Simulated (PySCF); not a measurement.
# B, B⁺: excitation energies in x2c-TZVPPall

Aim: the excitation energy of boron from differences of total energies, at each level of theory, and how far each lands from the tabulated value where there is one.

Program: PySCF 2.14.0. Level of theory: unrestricted determinants in a Gaussian basis, no spin-orbit coupling in the energies. These are calculated values, not measurements, unless marked.

## 1. The atom as given

| Quantity | Value |
| --- | --- |
| Element | boron (Z = 5) |
| Basis | x2c-TZVPPall (5s3p2d1f, 31 functions) |
| Hamiltonian | the spin-free X2C one-electron Hamiltonian (Gaussian nucleus) |
| State 1 | B: [He] 2s1 2p2, high-spin 4P determinant (an excited configuration) |
| State 2 | B⁺: [He] 2p2, high-spin 3P determinant (an excited configuration) |
| State 3 | B⁺: [He] 2s1 2p1, high-spin 3P determinant (an excited configuration) |
| State 4 | B⁺: [He] 2s1 2p1, 2s spin antiparallel (an excited configuration) |
| Needed too, but not shown | B [He] 2s2 2p1 (2P), B⁺ [He] 2s2 (1S) |
| Methods | UHF, LDA, PBE, PBE0, r2SCAN, M06-L, B2PLYP, TPSSh, PW91, ROHF, MP2 |
| Core shells frozen in the correlated runs | valence: 1s2; valence and next inner shell: nothing (for B) |

The outer shells:

B [He] 2s1 2p2
```
[He] core
2s [↑ ]
2p [↑ ][↑ ][  ]
```

B+ [He] 2p2
```
[He] core
2p [↑ ][↑ ][  ]
```

B+ [He] 2s1 2p1
```
[He] core
2s [↑ ]
2p [↑ ][  ][  ]
```

The runs were made by one driver on top of PySCF. The scripts below sum up each run's settings (the driver also hands on starting orbitals that pick excited configurations, and frozen orbitals as a list rather than a count), and the logs come from the driver's own runs. The driver starts from symmetry-adapted Hartree-Fock orbitals, holds the occupation by maximum overlap and uses a logarithmic radial grid for functionals, so a plain start would take other cycles.

The integrals over 31 functions and the set-up took 0.05 s of CPU time.

## 2. B [He] 2s1 2p2: the ladder of methods

Level: UHF.

The input, input.py:

```python
from pyscf import gto, scf, dft, mp, cc
import basis_set_exchange as bse
mol = gto.M(atom="B 0 0 0", charge=0, spin=3, symmetry="D2h",
            basis=gto.basis.parse(bse.get_basis("x2c-TZVPPall", elements=["B"], fmt="nwchem")),
            nucmod="G")
mf = scf.UHF(mol).sfx2c1e()
mf.irrep_nelec = {'Ag': (2, 1), 'B1u': (1, 0), 'B2u': (1, 0)}
mf.kernel()
```

The log of the run:

```text
damping factor = 0
level_shift factor = 0
DIIS = <class 'pyscf.scf.diis.CDIIS'>
diis_start_cycle = 1
diis_space = 10
diis_damp = 0
SCF conv_tol = 1e-09
SCF conv_tol_grad = None
number electrons alpha = 4  beta = 1
cycle= 1 E= -24.4582842270052  delta_E= -0.00183  |g|= 0.0126  |ddm|= 0.0288
cycle= 2 E= -24.4584269071151  delta_E= -0.000143  |g|= 0.00353  |ddm|= 0.00882
cycle= 3 E= -24.4584400009419  delta_E= -1.31e-05  |g|= 0.000128  |ddm|= 0.00379
cycle= 4 E= -24.4584400201314  delta_E= -1.92e-08  |g|= 1.48e-05  |ddm|= 0.000298
cycle= 5 E= -24.4584400205159  delta_E= -3.85e-10  |g|= 2.27e-06  |ddm|= 6e-05
converged SCF energy = -24.4584400205159  <S^2> = 3.7500066  2S+1 = 4.0000033
```

It used 0.11 s of CPU time after the integrals (shared host).

The occupied shells:

```tsv
shell	electrons	mean orbital energy (eV)	spread (eV)	rms radius (bohr)
1s α	1	-209.94	0	0.379
1s β	1	-207.95	0	0.379
2s α	1	-17.523	0	2.08
2p α	2	-9.697	0	2.36
```

⟨S²⟩ = 3.750, ⟨L²⟩ = 2.01.

Spin-orbit constants on these orbitals (cm⁻¹; bare nucleus, screened nucleus, mean field): 2p 23.92, 14.35, 10.64. To first order in LS coupling the lowest level has J = 1/2 and lies 0.00110 eV below the centre of the term.

Level: LDA.

input.py, as changed from the run before:

```diff
@@ -5,3 +5,3 @@
             nucmod="G")
-mf = scf.UHF(mol).sfx2c1e()
+mf = dft.UKS(mol, xc="LDA,VWN").sfx2c1e()
 mf.irrep_nelec = {'Ag': (2, 1), 'B1u': (1, 0), 'B2u': (1, 0)}
```

The log of the run:

```text
damping factor = 0
level_shift factor = 0
DIIS = <class 'pyscf.scf.diis.CDIIS'>
diis_start_cycle = 1
diis_space = 10
diis_damp = 0
SCF conv_tol = 1e-09
SCF conv_tol_grad = None
number electrons alpha = 4  beta = 1
XC functionals = LDA,VWN
    P. A. M. Dirac.,  Math. Proc. Cambridge Philos. Soc. 26, 376 (1930)
    F. Bloch.,  Z. Phys. 57, 545 (1929)
    S. H. Vosko, L. Wilk, and M. Nusair.,  Can. J. Phys. 58, 1200 (1980)
cycle= 1 E= -24.23966640649  delta_E= -0.00433  |g|= 0.0213  |ddm|= 0.138
cycle= 2 E= -24.239706005877  delta_E= -3.96e-05  |g|= 0.00456  |ddm|= 0.0152
cycle= 3 E= -24.2397151701632  delta_E= -9.16e-06  |g|= 0.00112  |ddm|= 0.00723
cycle= 4 E= -24.239716512638  delta_E= -1.34e-06  |g|= 1.01e-05  |ddm|= 0.00193
cycle= 5 E= -24.2397165127216  delta_E= -8.36e-11  |g|= 5.38e-08  |ddm|= 2.01e-05
converged SCF energy = -24.2397165127216  <S^2> = 3.7500103  2S+1 = 4.0000051
```

CPU time 0.05 s on a shared host, the integrals not counted.

Level: PBE.

input.py, as changed from the run before:

```diff
@@ -5,3 +5,3 @@
             nucmod="G")
-mf = dft.UKS(mol, xc="LDA,VWN").sfx2c1e()
+mf = dft.UKS(mol, xc="PBE").sfx2c1e()
 mf.irrep_nelec = {'Ag': (2, 1), 'B1u': (1, 0), 'B2u': (1, 0)}
```

The log of the run:

```text
damping factor = 0
level_shift factor = 0
DIIS = <class 'pyscf.scf.diis.CDIIS'>
diis_start_cycle = 1
diis_space = 10
diis_damp = 0
SCF conv_tol = 1e-09
SCF conv_tol_grad = None
number electrons alpha = 4  beta = 1
XC functionals = PBE
    J. P. Perdew, K. Burke, and M. Ernzerhof.,  Phys. Rev. Lett. 77, 3865 (1996)
    J. P. Perdew, K. Burke, and M. Ernzerhof.,  Phys. Rev. Lett. 78, 1396 (1997)
    J. P. Perdew, K. Burke, and M. Ernzerhof.,  Phys. Rev. Lett. 77, 3865 (1996)
    J. P. Perdew, K. Burke, and M. Ernzerhof.,  Phys. Rev. Lett. 78, 1396 (1997)
cycle= 1 E= -24.4966791865882  delta_E= -0.00231  |g|= 0.00401  |ddm|= 0.119
cycle= 2 E= -24.4966831980968  delta_E= -4.01e-06  |g|= 0.000951  |ddm|= 0.0053
cycle= 3 E= -24.4966838412418  delta_E= -6.43e-07  |g|= 0.000289  |ddm|= 0.00203
cycle= 4 E= -24.4966839325659  delta_E= -9.13e-08  |g|= 2.12e-05  |ddm|= 0.000565
cycle= 5 E= -24.4966839331366  delta_E= -5.71e-10  |g|= 3.16e-07  |ddm|= 4.36e-05
converged SCF energy = -24.4966839331366  <S^2> = 3.7500044  2S+1 = 4.0000022
```

CPU time 0.08 s on a shared host, the integrals not counted.

Level: PBE0.

input.py, as changed from the run before:

```diff
@@ -5,3 +5,3 @@
             nucmod="G")
-mf = dft.UKS(mol, xc="PBE").sfx2c1e()
+mf = dft.UKS(mol, xc="PBE0").sfx2c1e()
 mf.irrep_nelec = {'Ag': (2, 1), 'B1u': (1, 0), 'B2u': (1, 0)}
```

The log of the run:

```text
damping factor = 0
level_shift factor = 0
DIIS = <class 'pyscf.scf.diis.CDIIS'>
diis_start_cycle = 1
diis_space = 10
diis_damp = 0
SCF conv_tol = 1e-09
SCF conv_tol_grad = None
number electrons alpha = 4  beta = 1
XC functionals = PBE0
    C. Adamo and V. Barone.,  J. Chem. Phys. 110, 6158 (1999)
    M. Ernzerhof and G. E. Scuseria.,  J. Chem. Phys. 110, 5029 (1999)
cycle= 1 E= -24.5067395512653  delta_E= -0.00144  |g|= 0.00445  |ddm|= 0.0726
cycle= 2 E= -24.5067546512934  delta_E= -1.51e-05  |g|= 0.00052  |ddm|= 0.00973
cycle= 3 E= -24.506754905776  delta_E= -2.54e-07  |g|= 4.52e-05  |ddm|= 0.00135
cycle= 4 E= -24.5067549078858  delta_E= -2.11e-09  |g|= 1.22e-05  |ddm|= 9.88e-05
cycle= 5 E= -24.5067549079963  delta_E= -1.1e-10  |g|= 4.33e-07  |ddm|= 1.84e-05
converged SCF energy = -24.5067549079963  <S^2> = 3.7500034  2S+1 = 4.0000017
```

CPU time 0.08 s on a shared host, the integrals not counted.

Level: r2SCAN.

input.py, as changed from the run before:

```diff
@@ -5,3 +5,3 @@
             nucmod="G")
-mf = dft.UKS(mol, xc="PBE0").sfx2c1e()
+mf = dft.UKS(mol, xc="R2SCAN").sfx2c1e()
 mf.irrep_nelec = {'Ag': (2, 1), 'B1u': (1, 0), 'B2u': (1, 0)}
```

The log of the run:

```text
damping factor = 0
level_shift factor = 0
DIIS = <class 'pyscf.scf.diis.CDIIS'>
diis_start_cycle = 1
diis_space = 10
diis_damp = 0
SCF conv_tol = 1e-09
SCF conv_tol_grad = None
number electrons alpha = 4  beta = 1
XC functionals = R2SCAN
    J. W. Furness, A. D. Kaplan, J. Ning, J. P. Perdew, and J. Sun.,  J. Phys. Chem. Lett. 11, 8208-8215 (2020)
    J. W. Furness, A. D. Kaplan, J. Ning, J. P. Perdew, and J. Sun.,  J. Phys. Chem. Lett. 11, 9248-9248 (2020)
    J. W. Furness, A. D. Kaplan, J. Ning, J. P. Perdew, and J. Sun.,  J. Phys. Chem. Lett. 11, 8208-8215 (2020)
    J. W. Furness, A. D. Kaplan, J. Ning, J. P. Perdew, and J. Sun.,  J. Phys. Chem. Lett. 11, 9248-9248 (2020)
cycle= 1 E= -24.5355959911536  delta_E= -0.00161  |g|= 0.00498  |ddm|= 0.0707
cycle= 2 E= -24.5356142192075  delta_E= -1.82e-05  |g|= 0.00116  |ddm|= 0.0123
cycle= 3 E= -24.5356151224313  delta_E= -9.03e-07  |g|= 0.00037  |ddm|= 0.00247
cycle= 4 E= -24.5356152482357  delta_E= -1.26e-07  |g|= 6.51e-06  |ddm|= 0.000643
cycle= 5 E= -24.5356152482856  delta_E= -4.99e-11  |g|= 1.24e-06  |ddm|= 2.63e-05
converged SCF energy = -24.5356152482856  <S^2> = 3.7500122  2S+1 = 4.0000061
```

It used 0.16 s of CPU time after the integrals (shared host).

Level: M06-L.

input.py, as changed from the run before:

```diff
@@ -5,3 +5,3 @@
             nucmod="G")
-mf = dft.UKS(mol, xc="R2SCAN").sfx2c1e()
+mf = dft.UKS(mol, xc="M06L").sfx2c1e()
 mf.irrep_nelec = {'Ag': (2, 1), 'B1u': (1, 0), 'B2u': (1, 0)}
```

The log of the run:

```text
damping factor = 0
level_shift factor = 0
DIIS = <class 'pyscf.scf.diis.CDIIS'>
diis_start_cycle = 1
diis_space = 10
diis_damp = 0
SCF conv_tol = 1e-09
SCF conv_tol_grad = None
number electrons alpha = 4  beta = 1
XC functionals = M06L
    Y. Zhao and D. G. Truhlar.,  J. Chem. Phys. 125, 194101 (2006)
    Y. Zhao and D. G. Truhlar.,  J. Chem. Phys. 125, 194101 (2006)
    Y. Zhao and D. G. Truhlar.,  Theor. Chem. Acc. 120, 215 (2008)
cycle= 1 E= -24.5366067280544  delta_E= -0.000817  |g|= 0.00339  |ddm|= 0.0599
cycle= 2 E= -24.5366160432503  delta_E= -9.32e-06  |g|= 0.00066  |ddm|= 0.004
cycle= 3 E= -24.5366163757965  delta_E= -3.33e-07  |g|= 0.000209  |ddm|= 0.00137
cycle= 4 E= -24.5366164132286  delta_E= -3.74e-08  |g|= 8.2e-06  |ddm|= 0.00032
cycle= 5 E= -24.5366164132707  delta_E= -4.21e-11  |g|= 2.21e-06  |ddm|= 1.94e-05
converged SCF energy = -24.5366164132707  <S^2> = 3.7500582  2S+1 = 4.0000291
```

CPU time 0.16 s on a shared host, the integrals not counted.

Level: B2PLYP.

input.py, as changed from the run before:

```diff
@@ -5,3 +5,3 @@
             nucmod="G")
-mf = dft.UKS(mol, xc="M06L").sfx2c1e()
+mf = dft.UKS(mol, xc="0.53*HF + 0.47*B88, 0.73*LYP").sfx2c1e()
 mf.irrep_nelec = {'Ag': (2, 1), 'B1u': (1, 0), 'B2u': (1, 0)}
```

The log of the run:

```text
damping factor = 0
level_shift factor = 0
DIIS = <class 'pyscf.scf.diis.CDIIS'>
diis_start_cycle = 1
diis_space = 10
diis_damp = 0
SCF conv_tol = 1e-09
SCF conv_tol_grad = None
number electrons alpha = 4  beta = 1
XC functionals = 0.53*HF + 0.47*B88, 0.73*LYP
    A. D. Becke.,  Phys. Rev. A 38, 3098 (1988)
    C. Lee, W. Yang, and R. G. Parr.,  Phys. Rev. B 37, 785 (1988)
    B. Miehlich, A. Savin, H. Stoll, and H. Preuss.,  Chem. Phys. Lett. 157, 200 (1989)
cycle= 1 E= -24.5074346808266  delta_E= -0.00155  |g|= 0.00703  |ddm|= 0.0606
cycle= 2 E= -24.5074786004989  delta_E= -4.39e-05  |g|= 0.00125  |ddm|= 0.0115
cycle= 3 E= -24.5074802951466  delta_E= -1.69e-06  |g|= 5.91e-05  |ddm|= 0.00285
cycle= 4 E= -24.5074802985234  delta_E= -3.38e-09  |g|= 5.66e-06  |ddm|= 0.000122
cycle= 5 E= -24.507480298547  delta_E= -2.35e-11  |g|= 5.66e-07  |ddm|= 9.7e-06
converged SCF energy = -24.507480298547  <S^2> = 3.7500043  2S+1 = 4.0000021
```

It used 0.09 s of CPU time after the integrals (shared host).

Script and log cover the SCF part. The PT2 part, added by the driver, -0.01376 hartree before scaling by 0.27, brings the total to -24.511196 hartree.

Level: TPSSh.

input.py, as changed from the run before:

```diff
@@ -5,3 +5,3 @@
             nucmod="G")
-mf = dft.UKS(mol, xc="0.53*HF + 0.47*B88, 0.73*LYP").sfx2c1e()
+mf = dft.UKS(mol, xc="TPSSH").sfx2c1e()
 mf.irrep_nelec = {'Ag': (2, 1), 'B1u': (1, 0), 'B2u': (1, 0)}
```

The log of the run:

```text
damping factor = 0
level_shift factor = 0
DIIS = <class 'pyscf.scf.diis.CDIIS'>
diis_start_cycle = 1
diis_space = 10
diis_damp = 0
SCF conv_tol = 1e-09
SCF conv_tol_grad = None
number electrons alpha = 4  beta = 1
XC functionals = TPSSH
    V. N. Staroverov, G. E. Scuseria, J. Tao, and J. P. Perdew.,  J. Chem. Phys. 119, 12129 (2003)
cycle= 1 E= -24.542859342272  delta_E= -0.00123  |g|= 0.00286  |ddm|= 0.0744
cycle= 2 E= -24.5428660307008  delta_E= -6.69e-06  |g|= 0.000372  |ddm|= 0.0067
cycle= 3 E= -24.5428661389106  delta_E= -1.08e-07  |g|= 0.000124  |ddm|= 0.000834
cycle= 4 E= -24.5428661533126  delta_E= -1.44e-08  |g|= 2.93e-06  |ddm|= 0.00021
cycle= 5 E= -24.5428661533203  delta_E= -7.67e-12  |g|= 1.33e-07  |ddm|= 4.28e-06
converged SCF energy = -24.5428661533203  <S^2> = 3.750004  2S+1 = 4.000002
```

It used 0.19 s of CPU time after the integrals (shared host).

Level: PW91.

input.py, as changed from the run before:

```diff
@@ -5,3 +5,3 @@
             nucmod="G")
-mf = dft.UKS(mol, xc="TPSSH").sfx2c1e()
+mf = dft.UKS(mol, xc="PW91,PW91").sfx2c1e()
 mf.irrep_nelec = {'Ag': (2, 1), 'B1u': (1, 0), 'B2u': (1, 0)}
```

The log of the run:

```text
damping factor = 0
level_shift factor = 0
DIIS = <class 'pyscf.scf.diis.CDIIS'>
diis_start_cycle = 1
diis_space = 10
diis_damp = 0
SCF conv_tol = 1e-09
SCF conv_tol_grad = None
number electrons alpha = 4  beta = 1
XC functionals = PW91,PW91
    J. P. Perdew. In P. Ziesche and H. Eschrig, editors, Proceedings of the 75. WE-Heraeus-Seminar and 21st Annual International Symposium on Electronic Structure of Solids, 11. Berlin, 1991. Akademie Verlag.
    J. P. Perdew, J. A. Chevary, S. H. Vosko, K. A. Jackson, M. R. Pederson, D. J. Singh, and C. Fiolhais.,  Phys. Rev. B 46, 6671 (1992)
    J. P. Perdew, J. A. Chevary, S. H. Vosko, K. A. Jackson, M. R. Pederson, D. J. Singh, and C. Fiolhais.,  Phys. Rev. B 48, 4978 (1993)
    J. P. Perdew. In P. Ziesche and H. Eschrig, editors, Proceedings of the 75. WE-Heraeus-Seminar and 21st Annual International Symposium on Electronic Structure of Solids, 11. Berlin, 1991. Akademie Verlag.
    J. P. Perdew, J. A. Chevary, S. H. Vosko, K. A. Jackson, M. R. Pederson, D. J. Singh, and C. Fiolhais.,  Phys. Rev. B 46, 6671 (1992)
    J. P. Perdew, J. A. Chevary, S. H. Vosko, K. A. Jackson, M. R. Pederson, D. J. Singh, and C. Fiolhais.,  Phys. Rev. B 48, 4978 (1993)
cycle= 1 E= -24.5213476308555  delta_E= -0.00247  |g|= 0.00307  |ddm|= 0.123
cycle= 2 E= -24.521349164528  delta_E= -1.53e-06  |g|= 0.000252  |ddm|= 0.00205
cycle= 3 E= -24.5213491962434  delta_E= -3.17e-08  |g|= 0.000117  |ddm|= 0.000574
cycle= 4 E= -24.5213492099207  delta_E= -1.37e-08  |g|= 1.17e-05  |ddm|= 0.000228
cycle= 5 E= -24.5213492100901  delta_E= -1.69e-10  |g|= 5.74e-07  |ddm|= 2.44e-05
converged SCF energy = -24.5213492100901  <S^2> = 3.7500041  2S+1 = 4.0000021
```

It used 0.09 s of CPU time after the integrals (shared host).

## 3. B [He] 2s1 2p2, continued

Level: ROHF.

The log of the run:

```text
damping factor = 0
level_shift factor = 0
DIIS = <class 'pyscf.scf.diis.CDIIS'>
diis_start_cycle = 1
diis_space = 10
diis_damp = 0
SCF conv_tol = 1e-09
SCF conv_tol_grad = None
irrep_nelec {'Ag': (2, 1), 'B1g': (0, 0), 'B2g': (0, 0), 'B3g': (0, 0), 'Au': (0, 0), 'B1u': (1, 0), 'B2u': (1, 0), 'B3u': (0, 0)}
HOMO (B1u) = -0.0614365346380872  LUMO (B3u) = 0.059233881227331
cycle= 1 E= -24.458405097683  delta_E= 3.49e-05  |g|= 0.000223  |ddm|= 0.00455
HOMO (B1u) = -0.0614312338379217  LUMO (B3u) = 0.0592366493784047
cycle= 2 E= -24.4584051038893  delta_E= -6.21e-09  |g|= 1.61e-05  |ddm|= 0.000113
HOMO (B1u) = -0.0614586744997738  LUMO (B3u) = 0.0592244626654126
cycle= 3 E= -24.4584051040091  delta_E= -1.2e-10  |g|= 3.09e-06  |ddm|= 4.24e-05
converged SCF energy = -24.4584051040091
```

It used 0.01 s of CPU time after the integrals (shared host).

Restricted open-shell Hartree-Fock on the same occupation, started from the unrestricted density.

Level: MP2 (valence).

input.py, as its differences from that of step 2:

```diff
@@ -5,4 +5,5 @@
             nucmod="G")
-mf = dft.UKS(mol, xc="PW91,PW91").sfx2c1e()
+mf = scf.UHF(mol).sfx2c1e()
 mf.irrep_nelec = {'Ag': (2, 1), 'B1u': (1, 0), 'B2u': (1, 0)}
 mf.kernel()
+mp.UMP2(mf, frozen=1).kernel()
```

This step left no log, only its results.

With 3 electrons correlated, the MP2 correlation energy is -0.01102 hartree (-0.01102 same spin, 0.00000 opposite spin); the SCS form gives -0.00367. Largest pairs of shells: 2p-2p -0.0064, 2s-2p -0.0046, 2s-2s 0.0000.

Level: MP2 (valence and next inner shell).

input.py, as changed from the run before:

```diff
@@ -8,2 +8,2 @@
 mf.kernel()
-mp.UMP2(mf, frozen=1).kernel()
+mp.UMP2(mf, frozen=0).kernel()
```

No log was kept for this step.

With 5 electrons correlated, the MP2 correlation energy is -0.02606 hartree (-0.01163 same spin, -0.01444 opposite spin); the SCS form gives -0.02120. Largest pairs of shells: 1s-1s -0.0126, 2p-2p -0.0064, 2s-2p -0.0046, 1s-2p -0.0014, 1s-2s -0.0011.

Radial density 4πr²ρ of B at UHF:

```tsv
r (bohr)	density	spin density
0.00489	0.0206	0.000
0.00823	0.0564	0.001
0.0138	0.149	0.004
0.0233	0.384	0.009
0.0392	0.924	0.021
0.0659	2.01	0.045
0.111	3.65	0.079
0.186	4.99	0.101
0.313	4.28	0.094
0.527	1.89	0.222
0.887	1.03	0.837
1.49	1.42	1.418
2.51	0.860	0.860
4.22	0.129	0.129
7.10	0.00295	0.003
```

(Part 1 of 4 ends here.)
